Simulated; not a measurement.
# SiO2: the cost of one run

Program: the Python package of the program. The levels of theory stand in the script. These are calculated values, not measurements.

## 1. The system

It takes space group P3_221 (No. 154, trigonal). Conventional cell: a = 4.916 Å, b = 4.916 Å, c = 5.408 Å, α = 90.00°, β = 90.00°, γ = 120.00°. Around Si (site symmetry 2) lie 4 O at 1.61 Å. O (site symmetry 1) is surrounded by 2 Si at 1.61 Å.

sio2.cif, read by the script:

```cif
data_SiO2
_cell_length_a 4.916360
_cell_length_b 4.916360
_cell_length_c 5.408400
_cell_angle_alpha 90.00000
_cell_angle_beta 90.00000
_cell_angle_gamma 120.00000
_symmetry_space_group_name_H-M 'P 1'
_symmetry_Int_Tables_number 1
loop_
_symmetry_equiv_pos_as_xyz
'x, y, z'
loop_
_atom_site_label
_atom_site_type_symbol
_atom_site_fract_x
_atom_site_fract_y
_atom_site_fract_z
Si1 Si    0.469730    0.000000    0.666667
Si2 Si    0.000000    0.469730    0.333333
Si3 Si    0.530270    0.530270    0.000000
O4 O    0.413540    0.267580    0.785580
O5 O    0.732420    0.145960    0.452247
O6 O    0.854040    0.586460    0.118913
O7 O    0.267580    0.413540    0.214420
O8 O    0.145960    0.732420    0.547753
O9 O    0.586460    0.854040    0.881087
```

## 2. The script

The input, lattice_sio2.py:

```python
"""Relaxed cell of SiO2 under several functionals."""

import dft as az
from ase.io import read
import numpy as np

def edges_and_angles(cell):
    cell = np.asarray(cell)
    a, b, c = np.linalg.norm(cell, axis=1)
    cosines = cell[1] @ cell[2] / (b * c), cell[0] @ cell[2] / (a * c), cell[0] @ cell[1] / (a * b)
    return (a, b, c, *np.degrees(np.arccos(cosines)))

atoms = read("sio2.cif")
sio2 = az.Crystal.from_ase(atoms)

calc = (
    sio2.calculation()
    .kpoints(4, 4, 4)
    .occupations("methfessel_paxton", width=0.05)
    .relax(cell=True, force_tolerance=0.03)
)

levels = [("pbe", "d4"), ("r2scan", "rvv10"), ("revpbe", "d3bj"), ("pbesol", "none")]
print("level            a       b       c    alpha   beta  gamma  V/atom  steps")
for name, dispersion in levels:
    seen = []
    run = calc.functional(name, dispersion=dispersion).session().plan()
    result = run.execute(on_event=lambda e: seen.append(e) if e["event"] == "relax_step" else None)
    cell = result.lattice.cell_ang
    label = name if dispersion == "none" else f"{name}+{dispersion}"
    print("{:13s} {:7.4f} {:7.4f} {:7.4f} {:6.2f} {:6.2f} {:6.2f}".format(label, *edges_and_angles(cell)), f"{abs(np.linalg.det(cell)) / len(result.lattice.sites):7.3f} {len(seen):5d}")
```

## 3. What the engine is handed

The engine receives this input (first run):

```yaml
crystal:
  lattice:
    - [4.91636, 0.0, 0.0]
    - [-2.458179999999999, 4.257692654149663, 0.0]
    - [0.0, 0.0, 5.4084]
  atoms:
    - { symbol: Si, position: [0.46973, 0.0, 0.666667] }
    - { symbol: Si, position: [4.0735932551881806e-17, 0.46973000000000004, 0.333333] }
    - { symbol: Si, position: [0.5302700000000001, 0.5302700000000001, 0.0] }
    - { symbol: O, position: [0.4135400000000001, 0.26758, 0.7855800000000001] }
    - { symbol: O, position: [0.73242, 0.14596, 0.452247] }
    - { symbol: O, position: [0.85404, 0.58646, 0.11891299999999999] }
    - { symbol: O, position: [0.26758, 0.41354, 0.21442] }
    - { symbol: O, position: [0.14596, 0.73242, 0.547753] }
    - { symbol: O, position: [0.58646, 0.85404, 0.881087] }
kpoints:
  mp_grid:
    grid: [4, 4, 4]
hamiltonian:
  xc: pbe
  dispersion: d4
scf:
  occupations:
    method: methfessel_paxton
    width: 0.05
relax:
  f_tol: 0.03
  cell: {}
```

## 4. Running it

On the command line:

```console
> python lattice_sio2.py
```

**Question.** How long does this script take on 1 thread of Arm Neoverse V2, shared host, and how much memory does it need?

About 2.7 min, with a peak of 0.87 GiB.
